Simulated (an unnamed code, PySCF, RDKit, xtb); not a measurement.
**Si2H3SO: from the formula to a structure**

Only the formula Si2H3SO is given (odd number of electrons). Aim: find the structure of lowest free energy at 298.15 K, then its properties.

The funnel: GFN2-xTB relaxations, single points with a density functional, relaxations at PBE0-D3(BJ)/def2-SVP, harmonic vibrations, and a last energy at a higher level. All values are calculated.

3 further runs of the same task are left out: 3 set aside as unsound or not needed.

## (1) Possible bonding patterns

All bonding patterns within simple valence rules are listed by program: one Lewis structure each, at most two rings and one unusual centre or charged pair. O–O, O–halogen and N–halogen bonds and N–N–N chains are not drawn. That gives 85 candidates.

c005 O/[SiH]=[Si]\S; c029 O[SiH][SiH]=S; c038 O=[Si]=[SiH][SH2]; c039 O1[SiH2][SiH]S1; c044 O=[S@@H]1=[SiH][SiH]1; c065 O=S(#[SiH])[SiH2]; c076 OS[Si]=[SiH2]; c081 O[Si]#[Si][SH2]; c087 OS[SiH]=[SiH]; c091 [O][SiH2]S#[SiH]; c110 O=[SiH][SiH]S; c115 O1[SiH][SH]=[SiH]1; c122 O[S@@]1=[Si][SiH2]1; c145 [SiH2]O[Si]#[SH]; c159 [SiH2]O[SiH]=S; c165 [SiH]=[S@@H]1=[SiH]O1; c178 O=[SH][Si]=[SiH2]; c183 O[Si@@H]1[SiH]S1; c191 O[Si]1=[SH][SiH]1; c192 O[SH]=[Si]=[SiH]; c216 O=[Si]([SiH3])[S]; c220 O=[SiH][SH]=[SiH]; c229 [SiH]=[SiH]OS; c245 O[SiH2][Si]=S; c266 [O][Si@@H]1[SiH]=[SH]1; c277 O=[SiH]S[SiH2]; c280 [SiH3]O[Si]=S; c288 O=[S@@]1[SiH][SiH2]1; c302 [SH2][Si]1=[SiH]O1; c319 [SiH3][Si]1OS1; c326 O[SiH]=[SH]#[Si]; c340 O[SiH2]S#[Si]; c346 [SiH]#SO[SiH2]; c354 O=[SH][SiH]=[SiH]; c356 O1[Si@H]2[SiH][S@H]12; c371 O=[Si]=[SH][SiH2]; c372 O1[Si@H]2[SH][Si@H]12; c376 [O][Si@@H]1[SiH2]S1; c384 S[Si]1O[SiH2]1; c398 O=[Si]([SiH2])S; and 45 more.

Candidates are built by distance geometry, with a force field where one applies, in up to four conformers (letters a to d). 16 starts with atoms placed at random are added, to find patterns that the rules miss.

## (2) Cheap relaxation of all starts

All 119 starts are relaxed the same way. One of them, c065a (enumerated, embedded by distance geometry and MMFF94), in full:

Contents of start.xyz:

```xyz
7
c065a
O     -0.929141    -0.865838     0.988940
S     -0.638987    -0.982720    -0.492764
Si    -2.333646    -2.089612    -1.056203
Si    -1.257861     0.908589    -1.160127
H     -2.210592    -2.517584    -2.502477
H     -2.731511     1.032956    -1.167495
H     -0.776115     1.056483    -2.616260
```

Command:

```bash
xtb start.xyz --gfn 2 --opt --uhf 1
```

Standard output (excerpt; [...] marks lines left out):

```text
* xtb version 6.7.1
[...]
          :  # basis functions                  37          :
[...]
          :  # electrons                        23          :
[...]
          :  Hamiltonian                  GFN2-xTB          :
[...]
          :  net charge                          0          :
          :  unpaired electrons                  1          :
[...]
   *** convergence criteria satisfied after 18 iterations ***
[...]
   *** GEOMETRY OPTIMIZATION CONVERGED AFTER 26 ITERATIONS ***
[...]
   *** convergence criteria satisfied after 3 iterations ***
[...]
         ::                     SUMMARY                     ::
         :::::::::::::::::::::::::::::::::::::::::::::::::::::
         :: total energy             -12.184267020482 Eh    ::
         :: gradient norm              0.000454721192 Eh/a0 ::
         :: HOMO-LUMO gap              1.232269942968 eV    ::
         ::.................................................::
         :: SCC energy               -12.232640131265 Eh    ::
         :: -> isotropic ES            0.063745967802 Eh    ::
         :: -> anisotropic ES         -0.011615088894 Eh    ::
         :: -> anisotropic XC         -0.012054365929 Eh    ::
         :: -> dispersion             -0.006642586664 Eh    ::
         :: repulsion energy           0.048373110783 Eh    ::
         :: add. restraining           0.000000000000 Eh    ::
         :: total charge               0.000000000000 e     ::
         :::::::::::::::::::::::::::::::::::::::::::::::::::::
[...]
        12        1.0000           -0.3221529              -8.7662 (HOMO)
        13                         -0.2768678              -7.5340 (LUMO)
[...]
     #   Z          covCN         q      C6AA      α(0)
     1   8          0.860    -0.517    24.165     6.591
     2  16          2.581    -0.064   143.693    20.175
     3  14          2.136     0.389   184.029    28.934
     4  14          3.075     0.390   165.297    27.812
     5   1          0.909    -0.078     4.842     3.442
     6   1          0.921    -0.043     3.917     3.095
     7   1          0.919    -0.078     4.838     3.440
[...]
     #   Z sym  total        # sym  WBO       # sym  WBO       # sym  WBO
 ---------------------------------------------------------------------------
     1   8      1.935 --     2      1.702     4      0.134
     2  16      3.426 --     1      1.702     3      0.845     4      0.732
     3  14      2.214 --     5      0.949     2      0.845     4      0.337
     4  14      2.970 --     6      0.880     7      0.871     2      0.732
                             3      0.337     1      0.134
     5   1      0.994 --     3      0.949
     6   1      0.998 --     4      0.880
     7   1      0.994 --     4      0.871
 ---------------------------------------------------------------------------
[...]
molecular dipole:
                 x           y           z       tot (Debye)
 q only:       -0.947       0.407      -2.183
   full:       -0.398       0.246      -1.666       4.398
molecular quadrupole (traceless):
[...]
          | TOTAL ENERGY              -12.184267020482 Eh   |
          | GRADIENT NORM               0.000454721192 Eh/α |
          | HOMO-LUMO GAP               1.232269942968 eV   |
           -------------------------------------------------
[...]
```

## (3) Distinct minima at GFN2-xTB

118 of the 119 relaxations converged; 38 ended on a minimum already found. 80 distinct structures remain, the lowest 22 here:

```tsv
label	start	SMILES after	spin	energy (kcal/mol)	note
c280a	drawn	[SiH3]O[Si]=S	doublet	0.0	
c720a	drawn	[O]1[SiH][S][SiH2]1 ‡	doublet	2.9	bonds changed
c501a	drawn	[SiH2]O[SiH]=S	doublet	4.0	bonds changed
c277a	drawn	O=[SiH]S[SiH2]	doublet	18.9	
c769a	drawn	O=[Si]S[SiH3]	doublet	19.9	bonds changed
c196	random	[Si]O[SiH2]S	doublet	21.1	
c870a	drawn	[Si]O[SiH2]S	doublet	21.3	bonds changed
c908b	drawn	O=[SiH][SiH2][S]	doublet	22.4	
c376a	drawn	[O][SiH]1[SiH2][S]1 ‡	doublet	23.0	
c216a	drawn	O=[Si]([SiH3])[S]	doublet	26.0	
c730a	drawn	[O][SiH2][SiH][S] ‡	doublet	29.4	
c245a	drawn	O[SiH2][Si]=S	doublet	30.5	
c178b	drawn	O=[Si][SiH2]S	doublet	30.8	bonds changed
c691a	drawn	O=[Si][SiH2]S	doublet	31.0	bonds changed
c245b	drawn	O[SiH2][Si]=S	doublet	31.0	
c991b	drawn	O=[Si][SiH2]S	doublet	31.0	
c384b	drawn	[SiH2][O][Si][SH] ‡	doublet	31.5	bonds changed
c220b	drawn	O=[SiH][SiH]S	doublet	32.2	bonds changed
c110a	drawn and random	O=[SiH][SiH]S	doublet	32.6	
c145a	drawn	[SiH2][O][Si][SH] ‡	doublet	32.6	
c751	random	O=[SiH][SiH]S	doublet	32.6	
c792	random	[O][SiH2].[SiH][S] ‡	doublet	34.8	fell apart
```

‡ marks the bonded skeleton alone, with all bonds drawn single: no Lewis structure was assigned that passes a check against the bond lengths.

GFN2-xTB has no spin polarisation, so it can't rank spin states and is rough for open shells.

## (4) Second filter: single points

A choice of the minima (the low ones first, few conformers of a pattern, up to a cap) and the lowest that fell apart get a single point at r2SCAN-D4/def2-SVP on the tight-binding geometry, and one at HF/STO-3G for comparison. The first, c280a:

Contents of input.yaml:

```yaml
crystal:
  periodic: [false, false, false]
  atoms:
    - {symbol: O, position_ang: [-1.396657, -1.080652, -0.730502]}
    - {symbol: S, position_ang: [1.801482, -0.784823, -0.998090]}
    - {symbol: Si, position_ang: [-2.606940, -0.169645, -1.361661]}
    - {symbol: Si, position_ang: [0.073819, -1.600410, -0.381907]}
    - {symbol: H, position_ang: [-3.341904, -1.116925, -2.193604]}
    - {symbol: H, position_ang: [-3.334707, 0.287164, -0.182458]}
    - {symbol: H, position_ang: [-1.995566, 0.915024, -2.120782]}
basis:
  gaussian:
    orbitals: def2-SVP
magnetization:
  spin_polarized: true
  initial_magnetization: 1
hamiltonian:
  xc: {name: r2SCAN}
  dispersion: d4
scf:
  lower_state_search: "off"
```

Command:

```bash
dft run input.yaml --threads 2 --pin off --max-ram 4350MiB --events-out events.jsonl --progress --plain --runs-dir runs
```

Standard output (excerpt; [...] marks lines left out):

```text
Warning: RAYON_NUM_THREADS=2 ignored (pool sized by the plan → 2); use --threads N
Functional definition: r2SCAN
  name "r2SCAN"
[...]
914 factors; their error is unknown
[...]
mean field -28674.54011306 eV, -1053.7699128534 hartree, gradient 5.1e-6 eV, S^2 0.757964; 0 other end points of the search recorded, 0 dependent functions left out
reference -28674.54012398 eV, -1053.7699132550 hartree; 28, 27 occupied and 55, 56 virtual orbitals, 914 factors
Total energy: -28674.58441141 eV, -1053.7715407879 hartree
Checks for a lower state left out: stability, starts, cluster_reference, orbital_swaps, neighbouring_geometries, increment
```

Wall time 2.6 s (2 threads of Arm Neoverse V1, shared host).

Relative energies in kcal/mol, each column from its lowest structure that stays in one piece:

```tsv
label	SMILES	spin	GFN2-xTB	HF/STO-3G	r2SCAN-D4/def2-SVP
c720a	[O]1[SiH][S][SiH2]1 ‡	doublet	2.9	0.0	0.0
c280a	[SiH3]O[Si]=S	doublet	0.0	27.5	10.6
c501a	[SiH2]O[SiH]=S	doublet	4.0	53.2	19.8
c870a	[Si]O[SiH2]S	doublet	21.3	27.4	26.0
c196	[Si]O[SiH2]S	doublet	21.1	28.5	27.8
c769a	O=[Si]S[SiH3]	doublet	19.9	33.1	33.5
c277a	O=[SiH]S[SiH2]	doublet	18.9	61.0	40.9
c376a	[O][SiH]1[SiH2][S]1 ‡	doublet	23.0	59.9	43.0
c216a	O=[Si]([SiH3])[S]	doublet	26.0	52.2	49.9
c908b	O=[SiH][SiH2][S]	doublet	22.4	53.4	58.8
c730a	[O][SiH2][SiH][S] ‡	doublet	29.4	76.9	62.4
c792	[O][SiH2].[SiH][S] ‡	doublet	34.8	121.7	82.5
```

‡ marks the bonded skeleton alone, with all bonds drawn single: no Lewis structure was assigned that passes a check against the bond lengths.

## (5) Refinement at PBE0-D3(BJ)/def2-SVP

3 candidates are relaxed at PBE0-D3(BJ)/def2-SVP (chosen among the lowest in one piece). The first, c720a:

Contents of input.yaml:

```yaml
crystal:
  periodic: [false, false, false]
  atoms:
    - {symbol: O, position_ang: [-0.657324, -0.949797, -1.541086]}
    - {symbol: S, position_ang: [-2.826106, 0.677119, -1.258955]}
    - {symbol: Si, position_ang: [-1.623256, -0.347950, -2.771651]}
    - {symbol: Si, position_ang: [-1.284984, -0.369623, -0.141863]}
    - {symbol: H, position_ang: [-2.280589, -1.522546, -3.325784]}
    - {symbol: H, position_ang: [-1.841771, -1.461155, 0.625408]}
    - {symbol: H, position_ang: [-0.351229, 0.537295, 0.483346]}
basis:
  gaussian: {orbitals: def2-SVP}
magnetization: {spin_polarized: true, initial_magnetization: 1}
hamiltonian: {xc: pbe0, dispersion: d3bj}
relax: {f_tol: 0.003}
```

Command:

```bash
dft run input.yaml --threads 2 --pin off --max-ram 4350MiB --events-out events.jsonl --progress --plain --runs-dir runs
```

Standard output (excerpt; [...] marks lines left out):

```text
Warning: RAYON_NUM_THREADS=2 ignored (pool sized by the plan → 2); use --threads N
[...]
Functional definition: PBE0
  name "PBE0"
[...]
822 factors; integrals over basis functions are off by at most 3.3e-4 eV
[...]
mean field -28665.43521928 eV, -1053.4353141787 hartree, gradient 4.3e-5 eV, S^2 0.752399; 0 other end points of the search recorded, 0 dependent functions left out
[...]
reference -28665.43524360 eV, -1053.4353150723 hartree; 28, 27 occupied and 55, 56 virtual orbitals, 822 factors
relax step   1: F+E_penalty+E_count = -28665.61797102 eV  Δ(F+E_penalty+E_count) = +0.000e0 eV  max|allowed force component| = 1.640e0 eV/Å  Δτ_max = 0.0000 Å  (27 SCF iters, accepted)
[...]
relax step   7: F+E_penalty+E_count = -28665.85866075 eV  Δ(F+E_penalty+E_count) = -1.663e-5 eV  max|allowed force component| = 5.533e-3 eV/Å  Δτ_max = 0.0030 Å  (22 SCF iters, accepted)
[...]
mean field -28665.67845498 eV, -1053.4442529260 hartree, gradient 1.6e-5 eV, S^2 0.752255; 1 other end points of the search recorded, 0 dependent functions left out
[...]
reference -28665.67847951 eV, -1053.4442538273 hartree; 28, 27 occupied and 55, 56 virtual orbitals, 822 factors
Total energy: -28665.85868850 eV, -1053.4508763856 hartree
Atom 0 at    -0.586473    -1.019688    -1.560199 Å, force     0.000386    -0.000258     0.000704 eV/Å
Atom 1 at    -2.854440     0.654103    -1.272215 Å, force     0.000122    -0.000180    -0.000458 eV/Å
Atom 2 at    -1.622456    -0.375429    -2.740401 Å, force    -0.000466     0.000463     0.000742 eV/Å
Atom 3 at    -1.288091    -0.359967    -0.175192 Å, force     0.000232     0.000020    -0.001324 eV/Å
Atom 4 at    -2.342156    -1.477931    -3.471661 Å, force    -0.000252    -0.000022    -0.000093 eV/Å
Atom 5 at    -1.803624    -1.413791     0.739626 Å, force     0.000192     0.000130     0.000056 eV/Å
Atom 6 at    -0.368018     0.556046     0.549458 Å, force    -0.000214    -0.000154     0.000374 eV/Å
Dipole moment:     0.060922    -0.053400     0.041294 e Å
```

It took 23 s on 2 threads of Arm Neoverse V1, shared host.

Energy change by step (eV): 0.0000, -0.2095, -0.2356, -0.2399, -0.2405, -0.2407, -0.2407, -0.2407.

After the run. Bond lengths: O1–Si3 1.697 Å, S2–Si3 2.176 Å, O1–Si4 1.687 Å, S2–Si4 2.165 Å, Si3–H5 1.506 Å, Si4–H6 1.488 Å, Si4–H7 1.487 Å. Some angles: O1–Si3–S2 93.2°, Si3–O1–Si4 99.7°, Si3–S2–Si4 73.2°, O1–Si4–S2 93.9°, O1–Si3–H5 110.6°, S2–Si3–H5 113.8°, O1–Si4–H6 111.8°, O1–Si4–H7 112.6°, S2–Si4–H6 113.1°, S2–Si4–H7 114.0°.

## (6) The relaxed candidates

```tsv
label	spin	r2SCAN-D4/def2-SVP (kcal/mol)	PBE0-D3(BJ)/def2-SVP, relaxed (kcal/mol)	time
c720a	doublet	0.0	0.0	23 s
c280a	doublet	10.6	14.9	34 s
c501a	doublet	19.8	21.8	81 s
```

c720a: Bond lengths: O1–Si3 1.697 Å, S2–Si3 2.176 Å, O1–Si4 1.687 Å, S2–Si4 2.165 Å, Si3–H5 1.506 Å, Si4–H6 1.488 Å, Si4–H7 1.487 Å. Some angles: O1–Si3–S2 93.2°, Si3–O1–Si4 99.7°, Si3–S2–Si4 73.2°, O1–Si4–S2 93.9°, O1–Si3–H5 110.6°, S2–Si3–H5 113.8°, O1–Si4–H6 111.8°, O1–Si4–H7 112.6°, S2–Si4–H6 113.1°, S2–Si4–H7 114.0°.

c280a: Bond lengths: O1–Si3 1.684 Å, O1–Si4 1.639 Å, S2–Si4 1.968 Å, Si3–H5 1.488 Å, Si3–H6 1.488 Å, Si3–H7 1.490 Å. Angles: Si3–O1–Si4 145.5°, O1–Si4–S2 126.6°, O1–Si3–H5 108.0°, O1–Si3–H6 107.9°, O1–Si3–H7 109.5°, H5–Si3–H6 110.2°, H5–Si3–H7 110.6°, H6–Si3–H7 110.6°.

c501a: Bond lengths: O1–Si3 1.639 Å, S2–Si3 1.941 Å, O1–Si4 1.690 Å, Si3–H5 1.481 Å, Si4–H6 1.496 Å, Si4–H7 1.494 Å. Angles: O1–Si3–S2 126.5°, Si3–O1–Si4 136.9°, O1–Si3–H5 105.1°, S2–Si3–H5 128.4°, O1–Si4–H6 109.5°, O1–Si4–H7 106.1°, H6–Si4–H7 111.4°.

## (7) Are they minima? Harmonic frequencies

The lowest few in one piece go on as finalists. Harmonic vibrations at PBE0-D3(BJ)/def2-SVP test each finalist and give the zero-point energy and the thermal terms. The first, c720a:

Contents of input.yaml:

```yaml
crystal:
  periodic: [false, false, false]
  atoms:
    - {symbol: O, position_ang: [-0.586473, -1.019688, -1.560199]}
    - {symbol: S, position_ang: [-2.854440, 0.654103, -1.272215]}
    - {symbol: Si, position_ang: [-1.622456, -0.375429, -2.740401]}
    - {symbol: Si, position_ang: [-1.288091, -0.359967, -0.175192]}
    - {symbol: H, position_ang: [-2.342156, -1.477931, -3.471661]}
    - {symbol: H, position_ang: [-1.803624, -1.413791, 0.739626]}
    - {symbol: H, position_ang: [-0.368018, 0.556046, 0.549458]}
basis:
  gaussian:
    orbitals: def2-SVP
magnetization:
  spin_polarized: true
  initial_magnetization: 1
hamiltonian:
  xc: {name: PBE0}
  dispersion: d3bj
scf:
  lower_state_search: "off"
phonons: {}
```

Command:

```bash
dft run input.yaml --threads 2 --pin off --max-ram 4350MiB --events-out events.jsonl --progress --plain --runs-dir runs
```

Standard output (excerpt; [...] marks lines left out):

```text
Warning: RAYON_NUM_THREADS=2 ignored (pool sized by the plan → 2); use --threads N
[... 2 set-up lines as earlier in the session ...]
[...]
824 factors; integrals over basis functions are off by at most 2.9e-4 eV
[...]
mean field -28665.67844876 eV, -1053.4442526973 hartree, gradient 3.2e-6 eV, S^2 0.752255; 0 other end points of the search recorded, 0 dependent functions left out
[...]
reference -28665.67847326 eV, -1053.4442535977 hartree; 28, 27 occupied and 55, 56 virtual orbitals, 824 factors
[...]
824 factors; integrals over basis functions are off by at most 2.9e-4 eV
mean field -28665.67839880 eV, -1053.4442508611 hartree, gradient 2.0e-6 eV, S^2 0.752255; 0 other end points of the search recorded, 0 dependent functions left out
[...]
reference -28665.67842329 eV, -1053.4442517612 hartree; 28, 27 occupied and 55, 56 virtual orbitals, 824 factors
[...]
824 factors; integrals over basis functions are off by at most 2.9e-4 eV
[...]
Total energy: -28665.85868225 eV, -1053.4508761560 hartree
Atom 0 at    -0.586473    -1.019688    -1.560199 Å, force     0.000436    -0.000276     0.000740 eV/Å
Atom 1 at    -2.854440     0.654103    -1.272215 Å, force     0.000111    -0.000164    -0.000448 eV/Å
Atom 2 at    -1.622456    -0.375429    -2.740401 Å, force    -0.000495     0.000487     0.000733 eV/Å
Atom 3 at    -1.288091    -0.359967    -0.175192 Å, force     0.000233     0.000000    -0.001373 eV/Å
Atom 4 at    -2.342156    -1.477931    -3.471661 Å, force    -0.000247    -0.000025    -0.000078 eV/Å
Atom 5 at    -1.803624    -1.413791     0.739626 Å, force     0.000179     0.000129     0.000061 eV/Å
Atom 6 at    -0.368018     0.556046     0.549458 Å, force    -0.000217    -0.000152     0.000365 eV/Å
Dipole moment:     0.060923    -0.053400     0.041295 e Å
Vibrations: 161.42 405.12 433.69 530.05 577.12 626.08 665.86 706.38 742.76 844.66 913.41 987.31 2132.34 2262.53 2271.23 cm⁻¹, zero-point energy 0.884005 eV
Checks for a lower state left out: stability, starts, cluster_reference, orbital_swaps, neighbouring_geometries, increment
```

Wall time 66 s (2 threads of Arm Neoverse V1, shared host).

## (8) Thermal terms of the finalists

At 298.15 K and 1 atm, ideal gas, rigid rotor and harmonic oscillator:

```tsv
label	SMILES	spin	point group	lowest mode (cm⁻¹)	zero-point (kcal/mol)	G − E (kcal/mol)
c720a	[O]1[SiH][S][SiH2]1 ‡	doublet	C1	161	20.4	1.5
c280a	[SiH3]O[Si]=S	doublet	C1	10i	19.8	-0.3
c501a	[SiH2]O[SiH]=S	doublet	C1	63	19.4	-1.3
```

Chiral structures get −RT ln 2 for their mirror image.

‡ marks the bonded skeleton alone, with all bonds drawn single: no Lewis structure was assigned that passes a check against the bond lengths.

c280a keeps an imaginary mode, a small one that points to a nearly free motion; the harmonic terms are rough for it.

## (9) Energies at the top level

Single points at CCSD(T)/def2-SVP + MP2/def2-TZVPP - MP2/def2-SVP on the refined geometries decide the order.

c720a, CCSD(T)/def2-SVP:

Contents of input.yaml:

```yaml
crystal:
  periodic: [false, false, false]
  atoms:
    - symbol: O
      position_ang: [-0.586473, -1.019688, -1.560199]
    - symbol: S
      position_ang: [-2.854440, 0.654103, -1.272215]
    - symbol: Si
      position_ang: [-1.622456, -0.375429, -2.740401]
    - symbol: Si
      position_ang: [-1.288091, -0.359967, -0.175192]
    - symbol: H
      position_ang: [-2.342156, -1.477931, -3.471661]
    - symbol: H
      position_ang: [-1.803624, -1.413791, 0.739626]
    - symbol: H
      position_ang: [-0.368018, 0.556046, 0.549458]
basis:
  gaussian:
    orbitals: def2-SVP
magnetization:
  spin_polarized: true
  initial_magnetization: 1
correlation:
  method: ccsd_t
  frozen_orbitals: {S: 5, O: 1, Si: 5, H: 0}
scf:
  omitted_lower_state_checks: [cluster_reference]
```

Command:

```bash
dft run input.yaml --threads 2 --pin off --max-ram 4350MiB --events-out events.jsonl --progress --plain --runs-dir runs
```

Standard output (excerpt; [...] marks lines left out):

```text
Warning: RAYON_NUM_THREADS=2 ignored (pool sized by the plan → 2); use --threads N
Functional definition: HF
  name "HF"
[...]
770 factors; integrals over basis functions are off by at most 1.2e-3 eV
[...]
mean field -28618.71709156 eV, -1051.7184546516 hartree, gradient 2.8e-6 eV, S^2 0.755082; 0 other end points of the search recorded, 0 dependent functions left out
16 core orbitals not correlated: weight in the atoms' cores, before any rotation towards them, 1.000 or more for the frozen orbitals, at most 0.000 for the correlated occupied ones
reference -28618.71709156 eV, -1051.7184546516 hartree; 12, 11 occupied and 55, 56 virtual orbitals, 770 factors
second order -12.98667981 eV of doubles, -0.00000000 eV of singles
cycle   1  -13.52222844 eV  change   -5.4e-1 eV  update   1.0e-1
[...]
cycle  11  -14.04342953 eV  change   -2.4e-5 eV  update   1.9e-5
perturbative correction -0.43074136 eV, -0.0158294532 hartree
Total energy: -28633.19126245 eV, -1052.2503706210 hartree
Checks for a lower state left out: cluster_reference
```

Run time: 6.6 s. Hardware: 2 threads of Arm Neoverse V1, shared host.

## (10) c720a at MP2/def2-TZVPP

Contents of input.yaml:

```yaml
crystal:
  periodic: [false, false, false]
  atoms:
    - {symbol: O, position_ang: [-0.586473, -1.019688, -1.560199]}
    - {symbol: S, position_ang: [-2.854440, 0.654103, -1.272215]}
    - {symbol: Si, position_ang: [-1.622456, -0.375429, -2.740401]}
    - {symbol: Si, position_ang: [-1.288091, -0.359967, -0.175192]}
    - {symbol: H, position_ang: [-2.342156, -1.477931, -3.471661]}
    - {symbol: H, position_ang: [-1.803624, -1.413791, 0.739626]}
    - {symbol: H, position_ang: [-0.368018, 0.556046, 0.549458]}
basis:
  gaussian: {orbitals: def2-TZVPP}
magnetization: {spin_polarized: true, initial_magnetization: 1}
correlation: {method: mp2, frozen_orbitals: {S: 5, O: 1, Si: 5, H: 0}}
```

Command:

```bash
dft run input.yaml --threads 2 --pin off --max-ram 4350MiB --events-out events.jsonl --progress --plain --runs-dir runs
```

Standard output:

```text
Warning: RAYON_NUM_THREADS=2 ignored (pool sized by the plan → 2); use --threads N
[... 2 set-up lines as earlier in the session ...]
  exchange = exact_x
  correlation = 0
1165 factors; integrals over basis functions are off by at most 6.3e-4 eV
mean field evaluation 1: about -28627.3778 eV, gradient 2.8e1 eV
mean field evaluation 2: about -28627.3856 eV, gradient 2.8e1 eV
mean field evaluation 4: about -28630.9633 eV, gradient 3.0e0 eV
mean field evaluation 8: about -28631.0851 eV, gradient 1.8e-1 eV
mean field -28631.08620715 eV, -1052.1730112656 hartree, gradient 1.3e-6 eV, S^2 0.757170; 0 other end points of the search recorded, 0 dependent functions left out
16 core orbitals not correlated: weight in the atoms' cores, before any rotation towards them, 1.000 or more for the frozen orbitals, at most 0.000 for the correlated occupied ones
reference -28631.08620715 eV, -1052.1730112656 hartree; 12, 11 occupied and 171, 172 virtual orbitals, 1165 factors
second order -16.82307195 eV of doubles, -0.00000000 eV of singles
Total energy: -28647.90927910 eV, -1052.7912477566 hartree
```

It took 5.1 s on 2 threads of Arm Neoverse V1, shared host.

(Part 1 of 2 ends here.)
